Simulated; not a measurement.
# Cs3Sn: the cost of one run

Method: DFT PBEsol, scalar-relativistic, plane waves, PAW.

1 further run of the same task is left out (it didn't finish).

## (1) Starting point

Symmetry: Fm-3m, No. 225, cubic system. Conventional cell: a = 6.544 Å, b = 6.544 Å, c = 6.544 Å, α = 90.00°, β = 90.00°, γ = 90.00°. Li (site symmetry -43m) is surrounded by 4 Li at 2.83 Å and 4 Sn at 2.83 Å. Li (site symmetry m-3m) is surrounded by 8 Li at 2.83 Å. Sn (site symmetry m-3m) is surrounded by 8 Li at 2.83 Å.

Structure file:

```xyz
4
Lattice="0.0000 3.2719 3.2719 3.2719 0.0000 3.2719 3.2719 3.2719 0.0000" Properties=species:S:1:pos:R:3 pbc="T T T"
Li    1.6359    1.6359    1.6359
Li    4.9078    4.9078    4.9078
Li    3.2719    3.2719    3.2719
Sn    0.0000    0.0000    0.0000
```

The structure comes from the Materials Project (structure only).

## (2) One element swapped, cell strained: Li → Cs, first probe

The change: Cs takes all sites of Li, and lengths are scaled by 1.399 as a first guess of the size; strain xx, yy, zz, yz, xz, xy = +2.8, +2.8, +2.8, +0.0, +0.0, +0.0 %.

input.yaml reads:

```yaml
crystal:
  lattice:
    - [0.0, 4.7059853746, 4.7059853746]
    - [4.7059853746, 0.0, 4.7059853746]
    - [4.7059853746, 4.7059853746, 0.0]
  atoms:
    - { symbol: Cs, position: [0.25, 0.25, 0.25] }
    - { symbol: Cs, position: [0.75, 0.75, 0.75] }
    - { symbol: Cs, position: [0.5, 0.5, 0.5] }
    - { symbol: Sn, position: [0.0, 0.0, 0.0] }
basis:
  ecutwfc: 420
kpoints:
  mp_grid: { grid: [4, 4, 4] }
hamiltonian:
  xc: pbesol
scf:
  occupations: { method: gaussian, width: 0.1 }
output:
  forces: true
  stress: true
  eigenvalues: true
```

Launch:

```console
dft run input.yaml --threads 1 --pin off --max-ram 1331MiB --backend cpu --events-out ev --progress --plain --runs-dir out
```

Q: Estimate wall time and peak memory on 1 thread of an Arm CPU, shared host.

About 3.9 s, with a peak of 0.41 GiB.
